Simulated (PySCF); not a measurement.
# F4H4HfO2: NMR shieldings

Wanted: NMR shieldings for F4H4HfO2 (`[OH2]->[Hf](<-[OH2])([F])([F])([F])[F]`).

Programs: PySCF 2.14.0, with routines of our own; each step states its level. All values are computed. Atoms count from 0.

## 1. The system as given

11 atoms, charge 0, multiplicity 1; geometry from: GFN2-xTB.

## 2. Optimising the geometry at PBE0-D3(BJ)/def2-SVP

What the job is given:

```
{"job": {"xc": "PBE0", "basis": "def2-SVP", "d3": "d3bj", "grid": 1, "maxiter": 30, "shake": 0.03, "kind": "geom"}, "charge": 0, "multiplicity": 1}
Hf     0.358160     0.170080    -0.000130
O     -0.101200    -0.085880     2.122930
H     -1.036350    -0.406140     1.885210
H     -0.089820     0.872300     2.364950
O     -0.203520    -0.178850    -2.148930
H     -0.673230    -0.954150    -1.846090
H      0.723940    -0.445900    -2.398410
F      2.010250     0.204390    -0.871670
F     -1.572700     0.441510     0.090760
F      0.572580     1.925070     0.774010
F      0.109950    -1.627940     0.058260
```

Launch:

```
> OMP_NUM_THREADS=1 python heavy_run.py task.json out
```

One launch serves the whole session: the jobs run in the order shown.

Output:

```text
step   0  E = -599.61285175  max force = 0.095541
step   1  E = -599.63729468  max force = 0.019259
step   2  E = -599.64322520  max force = 0.010226
step   3  E = -599.64721566  max force = 0.008787
step   4  E = -599.64952049  max force = 0.010728
step   5  E = -599.65216068  max force = 0.011504
step   6  E = -599.65351096  max force = 0.006405
step   7  E = -599.65404336  max force = 0.005823
step   8  E = -599.65441034  max force = 0.003439
step   9  E = -599.65460598  max force = 0.002446
step  10  E = -599.65470945  max force = 0.002377
step  11  E = -599.65485688  max force = 0.002721
step  12  E = -599.65509501  max force = 0.002960
step  13  E = -599.65530609  max force = 0.004076
step  14  E = -599.65560294  max force = 0.003867
step  15  E = -599.65577863  max force = 0.001832
step  16  E = -599.65587203  max force = 0.001019
step  17  E = -599.65591108  max force = 0.002073
step  18  E = -599.65595832  max force = 0.002359
step  19  E = -599.65602383  max force = 0.001210
step  20  E = -599.65606025  max force = 0.000486
step  21  E = -599.65606899  max force = 0.000702
step  22  E = -599.65607481  max force = 0.000718
step  23  E = -599.65607663  max force = 0.000539
step  24  E = -599.65608348  max force = 0.000455
step  25  E = -599.65609531  max force = 0.000515
step  26  E = -599.65611260  max force = 0.000696
step  27  E = -599.65613582  max force = 0.000877
step  28  E = -599.65617393  max force = 0.000905
step  29  E = -599.65623197  max force = 0.000588
step  30  E = -599.65623403  max force = 0.000593
optimisation not converged
```

It took 4.8 min on 1 thread of Arm Neoverse V2, shared host; peak memory 0.62 GiB.

Step by step:

| step | energy from step 0 (eV) | largest force component (eV/Å) |
| --- | --- | --- |
| 0 | 0.0000 | 4.9129 |
| 1 | -0.6651 | 0.9903 |
| 2 | -0.8265 | 0.5258 |
| 3 | -0.9351 | 0.4518 |
| 4 | -0.9978 | 0.5517 |
| 5 | -1.0697 | 0.5916 |
| 6 | -1.1064 | 0.3294 |
| 7 | -1.1209 | 0.2994 |
| 8 | -1.1309 | 0.1768 |
| 9 | -1.1362 | 0.1258 |
| 10 | -1.1390 | 0.1222 |
| 11 | -1.1430 | 0.1399 |
| 12 | -1.1495 | 0.1522 |
| 13 | -1.1552 | 0.2096 |
| 14 | -1.1633 | 0.1988 |
| 15 | -1.1681 | 0.0942 |
| 16 | -1.1706 | 0.0524 |
| 17 | -1.1717 | 0.1066 |
| 18 | -1.1730 | 0.1213 |
| 19 | -1.1748 | 0.0622 |
| 20 | -1.1758 | 0.0250 |
| 21 | -1.1760 | 0.0361 |
| 22 | -1.1762 | 0.0369 |
| 23 | -1.1762 | 0.0277 |
| 24 | -1.1764 | 0.0234 |
| 25 | -1.1767 | 0.0265 |
| 26 | -1.1772 | 0.0358 |
| 27 | -1.1778 | 0.0451 |
| 28 | -1.1789 | 0.0465 |
| 29 | -1.1804 | 0.0302 |
| 30 | -1.1805 | 0.0305 |

Close pairs (by a distance rule), those that changed most:

| bond | before (Å) | after (Å) | change (Å) |
| --- | --- | --- | --- |
| Hf0–H5 | 2.395 | 2.948 | +0.553 |
| Hf0–H2 | 2.415 | 2.949 | +0.534 |
| Hf0–H3 | 2.507 | 2.871 | +0.364 |
| Hf0–H6 | 2.503 | 2.853 | +0.350 |
| Hf0–F10 | 1.816 | 1.949 | +0.133 |
| Hf0–O1 | 2.187 | 2.305 | +0.118 |
| Hf0–F7 | 1.868 | 1.947 | +0.079 |
| Hf0–O4 | 2.248 | 2.309 | +0.061 |

The next job starts from the end point, and lists it.

The optimisation stopped before it met its thresholds, so this geometry is not quite a stationary point, and what follows inherits that.

| at the end point | value |
| --- | --- |
| rotational constants (GHz, main isotopes) | 1.962, 1.433, 1.355 |
| dipole moment (D) | 4.22 |

## 3. NMR shieldings: PBE0/pcSseg-1 Hf:us-x2c-TZVPall-2c, spin–orbit

What the job is given:

```
{"job": {"kind": "hnmr", "xc": "PBE0", "basis": {"default": "pcSseg-1", "Hf": "us-x2c-TZVPall-2c"}, "rel": "so"}, "charge": 0, "multiplicity": 1}
Hf     0.307483     0.291628     0.009161
O     -0.332869    -0.061289     2.195214
H     -0.770731    -0.864698     2.498463
H     -0.671871     0.703826     2.676352
O      0.000808    -0.282912    -2.206598
H     -0.782852    -0.744429    -2.526375
H      0.787001    -0.627148    -2.649243
F      1.984756     0.554516    -0.944297
F     -1.566195     0.618378    -0.405283
F      0.603875     1.935118     1.008645
F      0.538656    -1.608499     0.374851
```

With the program's defaults for keys left out, this is: PBE0/pcSseg-1 Hf:us-x2c-TZVPall-2c GIAO NMR shielding, X2C with spin-orbit coupling, screened-nuclear two-electron part, Gaussian nuclei, gas phase.

Output:

```text
spin-free SCF
coarse grid: 50288 points
cycle   1  E = -15630.5954629786  dE = -4.104e-01  |g| = 1.647e+00  |ddm| = 4.400e+00
cycle   2  E = -15629.4709672163  dE =  1.124e+00  |g| = 3.177e+00  |ddm| = 2.349e+00
cycle   3  E = -15630.9585056914  dE = -1.488e+00  |g| = 3.453e-01  |ddm| = 1.697e+00
cycle   4  E = -15630.9725580074  dE = -1.405e-02  |g| = 2.049e-01  |ddm| = 3.097e-01
cycle   5  E = -15630.9786311639  dE = -6.073e-03  |g| = 3.175e-02  |ddm| = 9.526e-02
cycle   6  E = -15630.9787994226  dE = -1.683e-04  |g| = 1.055e-02  |ddm| = 2.601e-02
cycle   7  E = -15630.9788101739  dE = -1.075e-05  |g| = 1.216e-03  |ddm| = 4.764e-03
cycle   8  E = -15630.9788101701  dE =  3.809e-09  |g| = 1.130e-03  |ddm| = 1.023e-03
final grid: 105696 points
cycle   9  E = -15630.9650203469  dE = -9.989e-06  |g| = 1.941e-03  |ddm| = 1.959e-03
cycle  10  E = -15630.9650192727  dE =  1.074e-06  |g| = 3.286e-03  |ddm| = 2.400e-03
cycle  11  E = -15630.9650208812  dE = -1.608e-06  |g| = 7.032e-05  |ddm| = 1.545e-03
cycle  12  E = -15630.9650208814  dE = -2.001e-10  |g| = 5.366e-05  |ddm| = 5.362e-05
converged SCF energy = -15630.9650208814
two-component SCF
cycle   1  E = -15624.7927946114  dE = -1.562e+04  |FDS-SDF| = 2.835e+02
cycle   2  E = -15640.7799221967  dE = -1.599e+01  |FDS-SDF| = 1.219e+00
cycle   3  E = -15640.7826289191  dE = -2.707e-03  |FDS-SDF| = 5.442e-02
cycle   4  E = -15640.7826446086  dE = -1.569e-05  |FDS-SDF| = 2.998e-02
cycle   5  E = -15640.7826708904  dE = -2.628e-05  |FDS-SDF| = 8.685e-03
cycle   6  E = -15640.7826769805  dE = -6.090e-06  |FDS-SDF| = 2.496e-03
cycle   7  E = -15640.7826778987  dE = -9.182e-07  |FDS-SDF| = 4.053e-04
cycle   8  E = -15640.7826779358  dE = -3.711e-08  |FDS-SDF| = 1.121e-04
cycle   9  E = -15640.7826779389  dE = -3.085e-09  |FDS-SDF| = 6.515e-05
converged, E = -15640.7826779389

Field gradients (au) and densities at the nuclei (bohr^-3)
atom        Vxx        Vyy        Vzz        centre      nuclear mean
  0 Hf    -1.5475    -2.6004     4.1479    1178384.399    1119019.042
  1 O      0.2782     1.4896    -1.7678        281.937        281.936
  2 H     -0.1983    -0.2595     0.4578          0.346          0.346
  3 H     -0.1949    -0.2559     0.4508          0.342          0.342
  4 O      0.2667     1.4826    -1.7493        281.951        281.951
  5 H     -0.1985    -0.2591     0.4576          0.346          0.346
  6 H     -0.1947    -0.2543     0.4490          0.342          0.342
  7 F     -0.1547    -0.3121     0.4668        407.110        407.109
  8 F     -0.1448    -0.3293     0.4741        407.110        407.109
  9 F     -0.1582    -0.3081     0.4663        407.111        407.110
 10 F     -0.1442    -0.3258     0.4700        407.107        407.106
without picture change
  0 Hf                           4.3866                   3015070.255

Core orbital energies (eV)
atom   shell        mean    spread
  0 Hf 1s       -65214.733   0.000
  0 Hf 2s       -11186.311   0.000
  0 Hf 3s        -2564.245   0.000
  0 Hf 4s         -524.285   0.000
  0 Hf 5s          -71.157   0.000
  0 Hf 2p1/2    -10678.020   0.000
  0 Hf 2p3/2     -9489.316   0.006
  0 Hf 3p1/2     -2339.318   0.000
  0 Hf 3p3/2     -2082.971   0.007
  0 Hf 4p1/2      -431.777   0.000
  0 Hf 4p3/2      -372.960   0.036
  0 Hf 5p1/2       -44.306   0.000
  0 Hf 5p3/2       -36.602   0.034
  0 Hf 3d3/2     -1703.745   0.007
  0 Hf 3d5/2     -1648.171   0.009
  0 Hf 4d3/2      -220.892   0.039
  0 Hf 4d5/2      -210.011   0.053
  0 Hf 4f5/2       -21.166   0.057
  0 Hf 4f7/2       -19.465   0.078

Shielding tensors (ppm)
atom      isotropic    diamagn.    paramagn.     s11        s22        s33       span
  0 Hf     8491.23     7509.71      981.51    7810.29    8751.55    8911.84    1101.55
  1 O       278.68      387.90     -109.22     251.32     275.30     309.41      58.09
  2 H        28.15       28.92       -0.77      19.98      23.52      40.94      20.96
  3 H        27.79       28.71       -0.92      19.39      23.90      40.07      20.68
  4 O       278.71      387.74     -109.03     251.59     276.09     308.45      56.86
  5 H        28.21       28.90       -0.69      20.13      23.49      41.03      20.90
  6 H        27.79       28.76       -0.98      19.40      24.07      39.88      20.48
  7 F       108.28      474.35     -366.08     -65.32       0.49     389.67     454.99
  8 F       113.87      475.16     -361.29     -48.75       9.59     380.77     429.52
  9 F       107.43      474.34     -366.91     -66.04      -1.84     390.15     456.19
 10 F       117.19      475.26     -358.07     -44.26      14.42     381.41     425.67
```

It took 6.9 min on 1 thread of Arm Neoverse V2, shared host; peak memory 1.7 GiB.

Key values:

| quantity | value |
| --- | --- |
| energy from spin-orbit coupling | -9.8177 Eh |

## 4. NMR shieldings: PBE0/pcSseg-1 Hf:us-x2c-TZVPall-2c, spin-free

Settings changed since step 3:

```diff
@@ -1,2 +1,2 @@
-{"job": {"kind": "hnmr", "xc": "PBE0", "basis": {"default": "pcSseg-1", "Hf": "us-x2c-TZVPall-2c"}, "rel": "so"}, "charge": 0, "multiplicity": 1}
+{"job": {"kind": "hnmr", "xc": "PBE0", "basis": {"default": "pcSseg-1", "Hf": "us-x2c-TZVPall-2c"}, "rel": "sf"}, "charge": 0, "multiplicity": 1}
 Hf     0.307483     0.291628     0.009161
```

Level: PBE0/pcSseg-1 Hf:us-x2c-TZVPall-2c GIAO NMR shielding, spin-free X2C, Gaussian nuclei, gas phase.

Output:

```text
spin-free SCF
coarse grid: 50288 points
cycle   1  E = -15630.5954629786  dE = -4.104e-01  |g| = 1.647e+00  |ddm| = 4.400e+00
cycle   2  E = -15629.4709672163  dE =  1.124e+00  |g| = 3.177e+00  |ddm| = 2.349e+00
cycle   3  E = -15630.9585056914  dE = -1.488e+00  |g| = 3.453e-01  |ddm| = 1.697e+00
cycle   4  E = -15630.9725580074  dE = -1.405e-02  |g| = 2.049e-01  |ddm| = 3.097e-01
cycle   5  E = -15630.9786311639  dE = -6.073e-03  |g| = 3.175e-02  |ddm| = 9.526e-02
cycle   6  E = -15630.9787994226  dE = -1.683e-04  |g| = 1.055e-02  |ddm| = 2.601e-02
cycle   7  E = -15630.9788101739  dE = -1.075e-05  |g| = 1.216e-03  |ddm| = 4.764e-03
cycle   8  E = -15630.9788101701  dE =  3.809e-09  |g| = 1.130e-03  |ddm| = 1.023e-03
final grid: 105696 points
cycle   9  E = -15630.9650203469  dE = -9.989e-06  |g| = 1.941e-03  |ddm| = 1.959e-03
cycle  10  E = -15630.9650192727  dE =  1.074e-06  |g| = 3.286e-03  |ddm| = 2.400e-03
cycle  11  E = -15630.9650208812  dE = -1.608e-06  |g| = 7.032e-05  |ddm| = 1.545e-03
cycle  12  E = -15630.9650208814  dE = -2.001e-10  |g| = 5.366e-05  |ddm| = 5.362e-05
converged SCF energy = -15630.9650208814
check of the scalar solution
cycle   1  E = -15630.9650208813  dE = -1.563e+04  |FDS-SDF| = 1.066e+01
cycle   2  E = -15630.9664289192  dE = -1.408e-03  |FDS-SDF| = 9.626e-03
cycle   3  E = -15630.9664289195  dE = -3.238e-10  |FDS-SDF| = 9.861e-05
cycle   4  E = -15630.9664289190  dE =  5.712e-10  |FDS-SDF| = 1.190e-04
cycle   5  E = -15630.9664289209  dE = -1.975e-09  |FDS-SDF| = 6.360e-06
converged, E = -15630.9664289209

Field gradients (au) and densities at the nuclei (bohr^-3)
atom        Vxx        Vyy        Vzz        centre      nuclear mean
  0 Hf    -1.4985    -2.5168     4.0153    1173339.036    1114041.206
  1 O      0.2777     1.4897    -1.7674        281.936        281.936
  2 H     -0.1982    -0.2595     0.4578          0.346          0.346
  3 H     -0.1949    -0.2559     0.4508          0.342          0.342
  4 O      0.2662     1.4828    -1.7490        281.951        281.950
  5 H     -0.1985    -0.2591     0.4576          0.346          0.346
  6 H     -0.1947    -0.2543     0.4490          0.342          0.342
  7 F     -0.1504    -0.3087     0.4592        407.108        407.107
  8 F     -0.1407    -0.3258     0.4664        407.109        407.108
  9 F     -0.1540    -0.3047     0.4586        407.109        407.108
 10 F     -0.1402    -0.3222     0.4624        407.105        407.104
without picture change
  0 Hf                           4.4418                   3015443.483

Core orbital energies (eV)
atom   shell        mean    spread
  0 Hf 1s       -65225.915   0.000
  0 Hf 2s       -11188.918   0.000
  0 Hf 3s        -2565.049   0.000
  0 Hf 4s         -524.498   0.000
  0 Hf 5s          -71.186   0.000
  0 Hf 2p        -9853.327   0.009
  0 Hf 3p        -2162.112   0.011
  0 Hf 4p         -391.053   0.057
  0 Hf 5p          -38.926   0.050
  0 Hf 3d        -1670.681   0.011
  0 Hf 4d         -214.406   0.063
  0 Hf 4f          -20.247   0.105

Shielding tensors (ppm)
atom      isotropic    diamagn.    paramagn.     s11        s22        s33       span
  0 Hf     5300.94     8555.93    -3254.98    4657.59    5546.64    5698.60    1041.01
  1 O       281.43      387.77     -106.34     248.54     287.15     308.61      60.06
  2 H        28.16       28.92       -0.75      19.90      23.54      41.05      21.15
  3 H        27.80       28.71       -0.92      19.33      23.87      40.19      20.86
  4 O       281.25      387.62     -106.37     248.94     287.28     307.52      58.58
  5 H        28.22       28.91       -0.68      20.04      23.50      41.13      21.08
  6 H        27.79       28.76       -0.98      19.34      24.03      39.99      20.65
  7 F       111.95      474.38     -362.43     -56.21       6.47     385.59     441.80
  8 F       117.76      475.17     -357.41     -39.52      16.47     376.34     415.86
  9 F       111.11      474.36     -363.26     -56.96       4.21     386.06     443.02
 10 F       121.09      475.27     -354.18     -35.04      21.27     377.04     412.08
```

It took 93 s on 1 thread of Arm Neoverse V2, shared host; peak memory 1.3 GiB.

## 5. Shieldings side by side

| run | Hf0 | F10 | F8 | F9 | F7 | O1 | O4 | time |
| --- | --- | --- | --- | --- | --- | --- | --- | --- |
| step 3, PBE0/pcSseg-1 Hf:us-x2c-TZVPall-2c, spin–orbit | 8491.2 | 117.2 | 113.9 | 107.4 | 108.3 | 278.7 | 278.7 | 6.9 min |
| step 4, PBE0/pcSseg-1 Hf:us-x2c-TZVPall-2c, spin-free | 5300.9 | 121.1 | 117.8 | 111.1 | 111.9 | 281.4 | 281.2 | 93 s |

## 6. Summary of results

| quantity | value |
| --- | --- |
| rotational constants (main isotopes) | 1.96, 1.43, 1.36 GHz |
| energy from spin-orbit coupling (step 3, PBE0/pcSseg-1 Hf:us-x2c-TZVPall-2c, spin–orbit) | -9.8177 Eh |
| shieldings (step 3, PBE0/pcSseg-1 Hf:us-x2c-TZVPall-2c, spin–orbit) | O1 278.7, O4 278.7, F7 108.3, F8 113.9, F9 107.4, F10 117.2 ppm |
| shieldings (step 4, PBE0/pcSseg-1 Hf:us-x2c-TZVPall-2c, spin-free) | O1 281.4, O4 281.2, F7 111.9, F8 117.8, F9 111.1, F10 121.1 ppm |

**Reading.** The start was shaken at random, so part of the energy gained undoes that. The optimisation took 30 steps and gained 1.180 eV; among the close pairs (by a distance rule), Hf0–H5 changed most, from 2.395 to 2.948 Å. No frequency check was run at this level, so the end point may be a saddle. A contracted two-component basis is stiff near heavy nuclei, so the absolute shieldings of the heavy atoms from it are rough. In step 3, Hf0 has the widest tensor, 1102 ppm. Hf0 moves most between the runs, by 3190 ppm; the labels say what changes from run to run.
